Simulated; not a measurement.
**CH₄O₂Sn: geometry optimisation**

Aim: relax CH₄O₂Sn at this level.

The runs use an electronic-structure code; RKS PBE0-D4/def2-TZVP.

## 1. The starting structure


Atoms are counted from 1 here; the program's logs count them from 0.

Bond lengths: O1–Sn2 2.077 Å, O1–H5 0.977 Å, Sn2–O4 2.494 Å, Sn2–H6 1.824 Å, C3–O4 1.226 Å, C3–H7 1.123 Å, C3–H8 1.121 Å. Angles: Sn2–O1–H5 108.1°, O1–Sn2–O4 83.4°, O1–Sn2–H6 93.6°, O4–Sn2–H6 84.7°, O4–C3–H7 119.9°, O4–C3–H8 119.7°, H7–C3–H8 120.3°, Sn2–O4–C3 115.0°.

Geometry (Å):

```
O    -1.6027    0.2223   -0.4658
Sn   -0.8574    1.2335    1.1886
C     0.9367   -1.1767    0.0605
O     1.1088   -0.2651    0.8615
H    -1.3036    0.6918   -1.2687
H     0.0923    2.4194    0.1795
H    -0.0308   -1.2508   -0.5056
H     1.7489   -1.9314   -0.1056
```

## 2. Relaxation

input.yaml reads:

```yaml
crystal:
  periodic: [false, false, false]
  atoms:
    - { symbol: O, position_ang: [-1.602651, 0.22229, -0.465805] }
    - { symbol: Sn, position_ang: [-0.857395, 1.233537, 1.188558] }
    - { symbol: C, position_ang: [0.936707, -1.176749, 0.060538] }
    - { symbol: O, position_ang: [1.108752, -0.265054, 0.861481] }
    - { symbol: H, position_ang: [-1.303562, 0.691786, -1.268676] }
    - { symbol: H, position_ang: [0.092298, 2.419375, 0.179511] }
    - { symbol: H, position_ang: [-0.030808, -1.25079, -0.505621] }
    - { symbol: H, position_ang: [1.74886, -1.931394, -0.105586] }
basis:
  gaussian: { orbitals: def2-TZVP }
hamiltonian:
  xc: pbe0
  dispersion: d4
output:
  forces: true
relax:
  f_tol: 0.003
  max_steps: 120
```

Started as:

```console
$ dft run input.yaml --threads 1 --pin off --max-ram 2560MiB --backend cpu --events-out ev --progress --plain --runs-dir out
```

What it wrote:

```text
Warning: RAYON_NUM_THREADS=1 ignored (pool sized by the plan → 1); use --threads N
The last accepted step is kept in <dir> (removed where the run ends without a failure and the disk answers)
Engine: dft, aarch64-unknown-linux-gnu
Functional definition: PBE0
  parameter a = 0.25
  parameter kappa = 0.804
  parameter beta = 0.06672455060314922
  exchange = (1 - a)*pbe_x(kappa = kappa, mu = beta*pi^2/3) + a*exact_x
  correlation = pbe_c(beta = beta)
1119 factors; their error is unknown
mean field evaluation 1: about -11015.9819 eV, gradient 6.7e1 eV
mean field evaluation 2: about -10966.6297 eV, gradient 1.6e2 eV
mean field evaluation 4: about -11023.2828 eV, gradient 1.9e1 eV
mean field evaluation 8: about -11023.8426 eV, gradient 5.9e-2 eV
mean field evaluation 16: about -11023.9261 eV, gradient 2.4e-4 eV
mean field -11023.92608128 eV, -405.1218112017 hartree, gradient 5.2e-5 eV, S^2 0.000000; 0 other end points of the search recorded, 0 dependent functions left out
the calculation of the forces begins
reference -11023.92611541 eV, -405.1218124558 hartree; 24, 24 occupied and 143, 143 virtual orbitals, 1119 factors
relax step   1: F+E_penalty+E_count = -11024.06368343 eV  Δ(F+E_penalty+E_count) = +0.000e0 eV  max|allowed force component| = 9.681e-1 eV/Å  Δτ_max = 0.0000 Å  (30 SCF iters, accepted)
these checks for a lower state are left out or cut short: starts, cluster_reference, orbital_swaps, neighbouring_geometries, increment
1119 factors; their error is unknown
mean field -11023.94703412 eV, -405.1225812041 hartree, gradient 1.2e-5 eV, S^2 0.000000; 0 other end points of the search recorded, 0 dependent functions left out
the calculation of the forces begins
reference -11023.94706823 eV, -405.1225824579 hartree; 24, 24 occupied and 143, 143 virtual orbitals, 1119 factors
relax step   2: F+E_penalty+E_count = -11024.08394575 eV  Δ(F+E_penalty+E_count) = -2.026e-2 eV  max|allowed force component| = 1.153e0 eV/Å  Δτ_max = 0.1942 Å  (33 SCF iters, accepted)
these checks for a lower state are left out or cut short: starts, cluster_reference, orbital_swaps, neighbouring_geometries, increment
1119 factors; their error is unknown
mean field evaluation 32: about -11023.3931 eV, gradient 1.4e-5 eV
mean field -11023.39308276 eV, -405.1022238672 hartree, gradient 1.4e-5 eV, S^2 0.000000; 0 other end points of the search recorded, 0 dependent functions left out
the calculation of the forces begins
reference -11023.39311706 eV, -405.1022251277 hartree; 24, 24 occupied and 143, 143 virtual orbitals, 1119 factors
relax step   3: F+E_penalty+E_count = -11023.53022297 eV  Δ(F+E_penalty+E_count) = +5.537e-1 eV  max|allowed force component| = 3.135e0 eV/Å  Δτ_max = 0.1834 Å  (38 SCF iters, rejected (line search))
these checks for a lower state are left out or cut short: starts, cluster_reference, orbital_swaps, neighbouring_geometries, increment
1119 factors; their error is unknown
mean field -11023.97626998 eV, -405.1236556021 hartree, gradient 1.9e-5 eV, S^2 0.000000; 0 other end points of the search recorded, 0 dependent functions left out
the calculation of the forces begins
reference -11023.97630415 eV, -405.1236568579 hartree; 24, 24 occupied and 143, 143 virtual orbitals, 1119 factors
relax step   4: F+E_penalty+E_count = -11024.11286299 eV  Δ(F+E_penalty+E_count) = -2.892e-2 eV  max|allowed force component| = 3.956e-1 eV/Å  Δτ_max = 0.0917 Å  (33 SCF iters, accepted)
these checks for a lower state are left out or cut short: starts, cluster_reference, orbital_swaps, neighbouring_geometries, increment
1119 factors; their error is unknown
mean field -11023.98339662 eV, -405.1239175016 hartree, gradient 2.1e-5 eV, S^2 0.000000; 0 other end points of the search recorded, 0 dependent functions left out
the calculation of the forces begins
reference -11023.98343072 eV, -405.1239187546 hartree; 24, 24 occupied and 143, 143 virtual orbitals, 1119 factors
relax step   5: F+E_penalty+E_count = -11024.12048438 eV  Δ(F+E_penalty+E_count) = -7.621e-3 eV  max|allowed force component| = 2.841e-1 eV/Å  Δτ_max = 0.1000 Å  (33 SCF iters, accepted)
these checks for a lower state are left out or cut short: starts, cluster_reference, orbital_swaps, neighbouring_geometries, increment
1119 factors; their error is unknown
mean field -11023.99010913 eV, -405.1241641816 hartree, gradient 1.6e-5 eV, S^2 0.000000; 0 other end points of the search recorded, 0 dependent functions left out
the calculation of the forces begins
reference -11023.99014332 eV, -405.1241654382 hartree; 24, 24 occupied and 143, 143 virtual orbitals, 1119 factors
relax step   6: F+E_penalty+E_count = -11024.12765479 eV  Δ(F+E_penalty+E_count) = -7.170e-3 eV  max|allowed force component| = 1.015e-1 eV/Å  Δτ_max = 0.0468 Å  (34 SCF iters, accepted)
these checks for a lower state are left out or cut short: starts, cluster_reference, orbital_swaps, neighbouring_geometries, increment
1119 factors; their error is unknown
mean field -11023.99261249 eV, -405.1242561784 hartree, gradient 1.2e-5 eV, S^2 0.000000; 0 other end points of the search recorded, 0 dependent functions left out
the calculation of the forces begins
reference -11023.99264676 eV, -405.1242574377 hartree; 24, 24 occupied and 143, 143 virtual orbitals, 1119 factors
relax step   7: F+E_penalty+E_count = -11024.12960276 eV  Δ(F+E_penalty+E_count) = -1.948e-3 eV  max|allowed force component| = 5.811e-2 eV/Å  Δτ_max = 0.0463 Å  (33 SCF iters, accepted)
these checks for a lower state are left out or cut short: starts, cluster_reference, orbital_swaps, neighbouring_geometries, increment
1119 factors; their error is unknown
mean field evaluation 64: about -11023.9927 eV, gradient 4.1e-1 eV
mean field -11023.99292555 eV, -405.1242676832 hartree, gradient 1.1e-5 eV, S^2 0.000000; 0 other end points of the search recorded, 0 dependent functions left out
the calculation of the forces begins
reference -11023.99295981 eV, -405.1242689421 hartree; 24, 24 occupied and 143, 143 virtual orbitals, 1119 factors
relax step   8: F+E_penalty+E_count = -11024.12987485 eV  Δ(F+E_penalty+E_count) = -2.721e-4 eV  max|allowed force component| = 4.882e-2 eV/Å  Δτ_max = 0.0058 Å  (35 SCF iters, accepted)
these checks for a lower state are left out or cut short: starts, cluster_reference, orbital_swaps, neighbouring_geometries, increment
1119 factors; their error is unknown
mean field -11023.98680418 eV, -405.1240427269 hartree, gradient 1.1e-5 eV, S^2 0.000000; 0 other end points of the search recorded, 0 dependent functions left out
the calculation of the forces begins
reference -11023.98683839 eV, -405.1240439842 hartree; 24, 24 occupied and 143, 143 virtual orbitals, 1119 factors
relax step   9: F+E_penalty+E_count = -11024.12371298 eV  Δ(F+E_penalty+E_count) = +6.162e-3 eV  max|allowed force component| = 3.780e-1 eV/Å  Δτ_max = 0.0234 Å  (33 SCF iters, rejected (line search))
these checks for a lower state are left out or cut short: starts, cluster_reference, orbital_swaps, neighbouring_geometries, increment
1119 factors; their error is unknown
mean field -11023.99352233 eV, -405.1242896143 hartree, gradient 1.1e-5 eV, S^2 0.000000; 0 other end points of the search recorded, 0 dependent functions left out
the calculation of the forces begins
reference -11023.99355653 eV, -405.1242908713 hartree; 24, 24 occupied and 143, 143 virtual orbitals, 1119 factors
relax step  10: F+E_penalty+E_count = -11024.13046354 eV  Δ(F+E_penalty+E_count) = -5.887e-4 eV  max|allowed force component| = 5.608e-2 eV/Å  Δτ_max = 0.0114 Å  (34 SCF iters, accepted)
these checks for a lower state are left out or cut short: starts, cluster_reference, orbital_swaps, neighbouring_geometries, increment
1119 factors; their error is unknown
mean field -11023.99372779 eV, -405.1242971648 hartree, gradient 1.1e-5 eV, S^2 0.000000; 0 other end points of the search recorded, 0 dependent functions left out
the calculation of the forces begins
reference -11023.99376198 eV, -405.1242984215 hartree; 24, 24 occupied and 143, 143 virtual orbitals, 1119 factors
relax step  11: F+E_penalty+E_count = -11024.13065837 eV  Δ(F+E_penalty+E_count) = -1.948e-4 eV  max|allowed force component| = 1.523e-2 eV/Å  Δτ_max = 0.0155 Å  (34 SCF iters, accepted)
these checks for a lower state are left out or cut short: starts, cluster_reference, orbital_swaps, neighbouring_geometries, increment
1119 factors; their error is unknown
mean field evaluation 96: about -11023.9938 eV, gradient 1.1e-5 eV
mean field -11023.99375620 eV, -405.1242982090 hartree, gradient 1.1e-5 eV, S^2 0.000000; 0 other end points of the search recorded, 0 dependent functions left out
the calculation of the forces begins
reference -11023.99379039 eV, -405.1242994654 hartree; 24, 24 occupied and 143, 143 virtual orbitals, 1119 factors
relax step  12: F+E_penalty+E_count = -11024.13071289 eV  Δ(F+E_penalty+E_count) = -5.452e-5 eV  max|allowed force component| = 1.189e-2 eV/Å  Δτ_max = 0.0065 Å  (35 SCF iters, accepted)
these checks for a lower state are left out or cut short: starts, cluster_reference, orbital_swaps, neighbouring_geometries, increment
1119 factors; their error is unknown
mean field -11023.99378888 eV, -405.1242994099 hartree, gradient 1.1e-5 eV, S^2 0.000000; 0 other end points of the search recorded, 0 dependent functions left out
the calculation of the forces begins
reference -11023.99382307 eV, -405.1243006665 hartree; 24, 24 occupied and 143, 143 virtual orbitals, 1119 factors
relax step  13: F+E_penalty+E_count = -11024.13072159 eV  Δ(F+E_penalty+E_count) = -8.695e-6 eV  max|allowed force component| = 3.364e-3 eV/Å  Δτ_max = 0.0029 Å  (35 SCF iters, accepted)
these checks for a lower state are left out or cut short: starts, cluster_reference, orbital_swaps, neighbouring_geometries, increment
1119 factors; their error is unknown
mean field -11023.99377469 eV, -405.1242988884 hartree, gradient 1.1e-5 eV, S^2 0.000000; 0 other end points of the search recorded, 0 dependent functions left out
the calculation of the forces begins
reference -11023.99380888 eV, -405.1243001451 hartree; 24, 24 occupied and 143, 143 virtual orbitals, 1119 factors
relax step  14: F+E_penalty+E_count = -11024.13072580 eV  Δ(F+E_penalty+E_count) = -4.212e-6 eV  max|allowed force component| = 2.546e-3 eV/Å  Δτ_max = 0.0028 Å  (35 SCF iters, accepted)
1119 factors; their error is unknown
mean field evaluation 128: about -11023.9938 eV, gradient 4.2e-2 eV
mean field -11023.99377469 eV, -405.1242988884 hartree, gradient 1.1e-5 eV, S^2 0.000000; 1 other end points of the search recorded, 0 dependent functions left out
the calculation of the forces begins
reference -11023.99380888 eV, -405.1243001451 hartree; 24, 24 occupied and 143, 143 virtual orbitals, 1119 factors
Total energy: -11024.13075999 eV, -405.1293330055 hartree
Atom 0 at    -1.596513     0.280524    -0.459880 Å, force    -0.000260     0.000198    -0.001683 eV/Å
Atom 1 at    -0.842102     1.221441     1.162947 Å, force     0.000782     0.000112     0.000933 eV/Å
Atom 2 at     0.949671    -1.194523     0.064390 Å, force     0.000639    -0.002546    -0.001369 eV/Å
Atom 3 at     1.078615    -0.268494     0.830878 Å, force    -0.000013     0.000555     0.001099 eV/Å
Atom 4 at    -1.384393     0.741025    -1.275106 Å, force    -0.000227    -0.000423     0.000641 eV/Å
Atom 5 at     0.097622     2.398322     0.191427 Å, force    -0.000249     0.000444    -0.000308 eV/Å
Atom 6 at     0.017125    -1.319385    -0.508818 Å, force     0.001469    -0.000105     0.000796 eV/Å
Atom 7 at     1.772176    -1.915908    -0.061437 Å, force    -0.002142     0.001765    -0.000110 eV/Å
Dipole moment:     0.398876    -0.414189    -0.231827 e Å
```

It took 1.9 min on 1 thread of Arm Neoverse V2, shared host; peak memory 0.35 GiB.

The steps of the relaxation: (the energy doesn't fall at every step)

```
step  energy from step 1 (eV)  largest force component (eV/Å)
   1                   0.0000                          0.9681
   2                  -0.0203                          1.1528
   3                   0.5335                          3.1347
   4                  -0.0492                          0.3956
   5                  -0.0568                          0.2841
   6                  -0.0640                          0.1015
   7                  -0.0659                          0.0581
   8                  -0.0662                          0.0488
   9                  -0.0600                          0.3780
  10                  -0.0668                          0.0561
  11                  -0.0670                          0.0152
  12                  -0.0670                          0.0119
  13                  -0.0670                          0.0034
  14                  -0.0670                          0.0025
```

Bond lengths before and after, largest changes first:

```
  bond  before (Å)  after (Å)  change (Å)
O1–Sn2       2.077      2.022      -0.055
Sn2–O4       2.494      2.453      -0.040
Sn2–H6       1.824      1.792      -0.032
 C3–H7       1.123      1.102      -0.022
 C3–H8       1.121      1.101      -0.020
 O1–H5       0.977      0.960      -0.017
 C3–O4       1.226      1.209      -0.017
```

## 3. Summary of results

```
             quantity      value
        energy gained  0.0670 eV
root mean square move    0.057 Å
        dipole moment     2.98 D
```

What this shows: Bond lengths: O1–Sn2 2.022 Å, O1–H5 0.960 Å, Sn2–O4 2.453 Å, Sn2–H6 1.792 Å, C3–O4 1.209 Å, C3–H7 1.102 Å, C3–H8 1.101 Å. Angles: Sn2–O1–H5 112.1°, O1–Sn2–O4 84.3°, O1–Sn2–H6 93.8°, O4–Sn2–H6 85.1°, O4–C3–H7 120.5°, O4–C3–H8 119.6°, H7–C3–H8 119.9°, Sn2–O4–C3 117.9°. No frequencies were computed here.
